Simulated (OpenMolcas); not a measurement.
# A workflow on N

Wanted: a series of 9 runs (ROHF/cc-pVTZ, CASSCF(5,4)/cc-pVTZ, CASPT2(5,4)/cc-pVTZ, CASPT2[IPEA 0](5,4)/cc-pVTZ, SC-NEVPT2(5,4)/cc-pVTZ, PC-NEVPT2(5,4)/cc-pVTZ, MC-PDFT[tPBE](5,4)/cc-pVTZ, MC-PDFT[ftPBE](5,4)/cc-pVTZ, and more) of N. 

Program for the calculation: OpenMolcas 26.06.

**1. A single-point energy at ROHF/cc-pVTZ (run 1)**

File step1.inp:

```
&GATEWAY
  BASLIB=$CurrDir
  COORD
  1
  angstrom
  N        0.000000       0.000000       0.000000
  BASIS=cc-pVTZ
  GROUP=NoSym

&SEWARD

&SCF
  UHF
  SPIN=4
  PRORBITALS=1

&RASSCF
  FILEORB=$Project.UnaOrb
  SPIN=4
  NACTEL=3 0 0
  INACTIVE=2
  RAS2=3
  OUTORBITALS=Canonical
  ORBLISTING=Few
```

The basis set cc-pVTZ is read from a file made from the Basis Set Exchange's data (not shown).

The run is started by

```console
$ export MOLCAS_MEM=1860
$ pymolcas step1.inp > step1.log
```

The program printed:

```text
--- Start Module: gateway ---
[...]
--- Stop Module: gateway /rc=_RC_ALL_IS_WELL_ ---
[...]
      Basis functions           30
[...]
--- Start Module: scf ---
[...]
       Convergence after  10 Iterations
[...]
::    Total SCF energy                                -54.4006862065
[...]
      Total spin, S                                     1.5015219106
[...]
--- Stop Module: scf /rc=_RC_ALL_IS_WELL_ ---
--- Start Module: rasscf ---
[...]
      Number of active orbitals                  3
[...]
      Spin quantum number                      1.5
[...]
      Active orbitals                            3
[...]
      Number of CSFs                             1
[...]
      Number of root(s) required                 1
[...]
      Convergence after  7 iterations
[...]
      printout of CI-coefficients larger than  0.05 for root  1
      energy=     -54.397358
      conf/sym  111     Coeff  Weight
             1  uuu   1.00000 1.00000
      Natural orbitals and occupation numbers for root  1
      sym 1:   1.000000   1.000000   1.000000
      ************************************************************************************************************************
      *                                                    Final results                                                     *
[...]
::    RASSCF root number  1 Total energy:    -54.39735785
[...]
      Total electronic charge=    7.000000
      Total            charge=   -0.000000
[...]
      Dipole Moment (debye):
      Origin of the operator (angstrom)=    0.0000    0.0000    0.0000
                   X=  3.8923E-13               Y= -7.1730E-13               Z=  4.4209E-13           Total=  9.2815E-13
      Quadrupole Moment (debye*angstrom):
[...]
--- Stop Module: rasscf /rc=_RC_ALL_IS_WELL_ ---
[...]
```

Wall time 4.2 s (1 thread of Intel Xeon Platinum 8259CL at 2.50GHz (Skylake/Cascade Lake), shared host); peak memory 0.37 GiB.

**2. The N atom: the energy at CASSCF(5,4)/cc-pVTZ (run 2)**

File step2.inp:

```
>>> EXPORT MOLCAS_PRINT=2
&GATEWAY
BasLib
$CurrDir
Coord
1
angstrom
N        0.000000       0.000000       0.000000
Basis
cc-pVTZ
Group
NoSym
&SEWARD
&RASSCF
FileOrb
$CurrDir/step1.RasOrb
Spin
4
Nactel
5 0 0
Inactive
1
Ras2
4
OrbListing
Few
OrbAppear
Compact
```

The basis set cc-pVTZ is read from a file made from the Basis Set Exchange's data (not shown).

The run is started by

```console
$ export MOLCAS_MEM=1860
$ pymolcas step2.inp > step2.log
```

The program printed:

```text
--- Start Module: gateway ---
[...]
--- Stop Module: gateway /rc=_RC_ALL_IS_WELL_ ---
--- Start Module: seward ---
[...]
      Basis functions           30
--- Stop Module: seward /rc=_RC_ALL_IS_WELL_ ---
[...]
--- Start Module: rasscf ---
[...]
      Number of active orbitals                  4
[...]
      Spin quantum number                      1.5
[...]
      Active orbitals                            4
[...]
      Number of CSFs                             4
[...]
      Number of root(s) required                 1
[...]
 ###    WARNING: Problems in orbital optimization.                           ###
 ###############################################################################
  Warning: In symmetry  1, orbital p=   2 has diagonal density matrix element D(p,p) close to two. (2 - D(p,p))=  4.440892E-16
[...]
 ###    WARNING: Problems in orbital optimization.                           ###
 ###############################################################################
  Warning: In symmetry  1, orbital p=   2 has diagonal density matrix element D(p,p) close to two. (2 - D(p,p))=  8.881784E-16
[...]
 ###    WARNING: Problems in orbital optimization.                           ###
 ###############################################################################
  Warning: In symmetry  1, orbital p=   2 has diagonal density matrix element D(p,p) close to two. (2 - D(p,p))=  0.000000E+00
[...]
 ###    WARNING: Problems in orbital optimization.                           ###
 ###############################################################################
  Warning: In symmetry  1, orbital p=   2 has diagonal density matrix element D(p,p) close to two. (2 - D(p,p))=  0.000000E+00
[...]
      Convergence after  4 iterations
[...]
      printout of CI-coefficients larger than  0.05 for root  1
      energy=     -54.397358
      conf/sym  1111     Coeff  Weight
             1  2uuu   1.00000 1.00000
      Natural orbitals and occupation numbers for root  1
      sym 1:   2.000000   1.000000   1.000000   1.000000
      ************************************************************************************************************************
      *                                                    Final results                                                     *
[...]
::    RASSCF root number  1 Total energy:    -54.39735785
[...]
      Total electronic charge=    7.000000
      Total            charge=   -0.000000
[...]
      Dipole Moment (debye):
      Origin of the operator (angstrom)=    0.0000    0.0000    0.0000
                   X=  1.7483E-13               Y= -3.7549E-13               Z=  3.5904E-13           Total=  5.4815E-13
      Quadrupole Moment (debye*angstrom):
[...]
--- Stop Module: rasscf /rc=_RC_ALL_IS_WELL_ ---
[...]
```

Wall time 2.4 s (1 thread of Intel Xeon Platinum 8259CL at 2.50GHz (Skylake/Cascade Lake), shared host); peak memory 0.37 GiB.

Run 3 isn't shown in full; the table further down has it.

**3. The N atom: the energy at CASPT2[IPEA 0](5,4)/cc-pVTZ (run 4)**

File step4.inp:

```
&GATEWAY
BasLib = $CurrDir
Coord
1
angstrom
N        0.000000       0.000000       0.000000
Basis = cc-pVTZ
Group = NoSym
&SEWARD
&RASSCF
FileOrb = $CurrDir/step2.RasOrb
Spin = 4
Nactel = 5 0 0
Inactive = 1
Ras2 = 4
OrbListing = Few
OrbAppear = Compact
&CASPT2
IPEA = 0
Imaginary = 0.1
Frozen = 1
```

The basis set cc-pVTZ is read from a file made from the Basis Set Exchange's data (not shown).

Run the same way, it converges to -54.50852 Eh (log not shown).

Runs 5 to 8 aren't shown in full; the table further down has their settings and results.

**4. The N atom: a single-point energy at MRCI(5,4)/cc-pVTZ (run 9)**

File step9.inp:

```
&GATEWAY
 BasLib=$CurrDir
 Coord
 1
 angstrom
 N        0.000000       0.000000       0.000000
 Basis=cc-pVTZ
 Group=NoSym

&SEWARD

&RASSCF
 FileOrb=$CurrDir/step2.RasOrb
 Spin=4
 Nactel=5 0 0
 Inactive=1
 Ras2=4
 OrbListing=Few
 OrbAppear=Compact

&MOTRA
 LumOrb
 Frozen=1

&GUGA
 Electrons=5
 Spin=4
 Inactive=0
 Active=4
 CIAll=1

&MRCI
 SDCI
```

The basis set cc-pVTZ is read from a file made from the Basis Set Exchange's data (not shown).

The run is started by

```console
$ export MOLCAS_MEM=1860
$ pymolcas step9.inp > step9.log
```

The program printed (excerpt; [...] marks lines left out):

```text
--- Start Module: gateway ---
[...]
--- Stop Module: gateway /rc=_RC_ALL_IS_WELL_ ---
[...]
      Basis functions           30
[...]
      Number of active orbitals                  4
[...]
      Spin quantum number                      1.5
[...]
      Active orbitals                            4
[...]
      Number of CSFs                             4
[...]
      Number of root(s) required                 1
[...]
 ###    WARNING: Problems in orbital optimization.                           ###
 ###############################################################################
  Warning: In symmetry  1, orbital p=   2 has diagonal density matrix element D(p,p) close to two. (2 - D(p,p))=  0.000000E+00
[...]
      Convergence after  4 iterations
[...]
      printout of CI-coefficients larger than  0.05 for root  1
      energy=     -54.397358
      conf/sym  1111     Coeff  Weight
             1  2uuu   1.00000 1.00000
      Natural orbitals and occupation numbers for root  1
      sym 1:   2.000000   1.000000   1.000000   1.000000
      ************************************************************************************************************************
      *                                                    Final results                                                     *
[...]
::    RASSCF root number  1 Total energy:    -54.39735785
[...]
      Dipole Moment (debye):
      Origin of the operator (angstrom)=    0.0000    0.0000    0.0000
                   X=  1.9981E-13               Y= -3.7786E-13               Z=  3.8810E-13           Total=  5.7734E-13
      Quadrupole Moment (debye*angstrom):
[...]
      *** WARNING: Default frozen orbitals is overwritten by user input.
      *** Default values:   1
[...]
--- Start Module: guga ---
[...]
--- Stop Module: guga /rc=_RC_ALL_IS_WELL_ ---
--- Start Module: mrci ---
[...]
       (But an ACPF correction will be computed)
       USE THE DEFAULT ACPF G-VALUE GFAC=  0.40000000000000002
[...]
                      CI ENERGY:   -54.51212677
[...]
                ACPF CORRECTION:    -0.00260263
[...]
      Total electronic charge=    7.000000
      Total            charge=    0.000000
[...]
     ACPF CORRECTION:     -0.00260263
[...]
  CI State   1     Total energy:    -54.51212677     QDav:     -0.00440430     QACPF:     -0.00260263
[...]
--- Stop Module: mrci /rc=_RC_ALL_IS_WELL_ ---
[...]
```

Wall time 2.9 s (1 thread of Intel Xeon Platinum 8259CL at 2.50GHz (Skylake/Cascade Lake), shared host); peak memory 0.37 GiB.

**5. All runs side by side**

| run | level | active rule | inactive | energy (Eh) | dipole moment (D) of the reference | wall time |
| --- | --- | --- | --- | --- | --- | --- |
| 1 | ROHF/cc-pVTZ | – | – | -54.397358 | 0.00 | 4.2 s |
| 2 | CASSCF(5,4)/cc-pVTZ | full valence | 1 | -54.397358 | 0.00 | 2.4 s |
| 3 | CASPT2(5,4)/cc-pVTZ | full valence | 1 | -54.500692 | 0.00 | 2.6 s |
| 4 | CASPT2[IPEA 0](5,4)/cc-pVTZ | full valence | 1 | -54.508522 | 0.00 | 2.6 s |
| 5 | SC-NEVPT2(5,4)/cc-pVTZ | full valence | 1 | -54.494252 | 0.00 | 2.8 s |
| 6 | PC-NEVPT2(5,4)/cc-pVTZ | full valence | 1 | -54.494343 | 0.00 | 2.5 s |
| 7 | MC-PDFT[tPBE](5,4)/cc-pVTZ | full valence | 1 | -54.525905 | 0.00 | 3.3 s |
| 8 | MC-PDFT[ftPBE](5,4)/cc-pVTZ | full valence | 1 | -54.538154 | 0.00 | 3.3 s |
| 9 | MRCI(5,4)/cc-pVTZ | full valence | 1 | -54.512127 | 0.00 | 2.9 s |

**6. What came out**

```
                                     quantity         value
                  N atom, run 9: total energy  -54.51213 Eh
N atom, run 9: dipole moment (CASSCF density)        0.00 D
```

In words: Below the ROHF energy at the same shape and in the same basis (cc-pVTZ): CASSCF(5,4) +0.0 mEh; CASPT2(5,4) -103.3 mEh; CASPT2[IPEA 0](5,4) -111.2 mEh; SC-NEVPT2(5,4) -96.9 mEh; PC-NEVPT2(5,4) -97.0 mEh; MRCI(5,4) -114.8 mEh. Active-space methods hold only the correlation inside their space unless a perturbation or CI step follows. All runs together took 27 s, the longest 4.2 s.
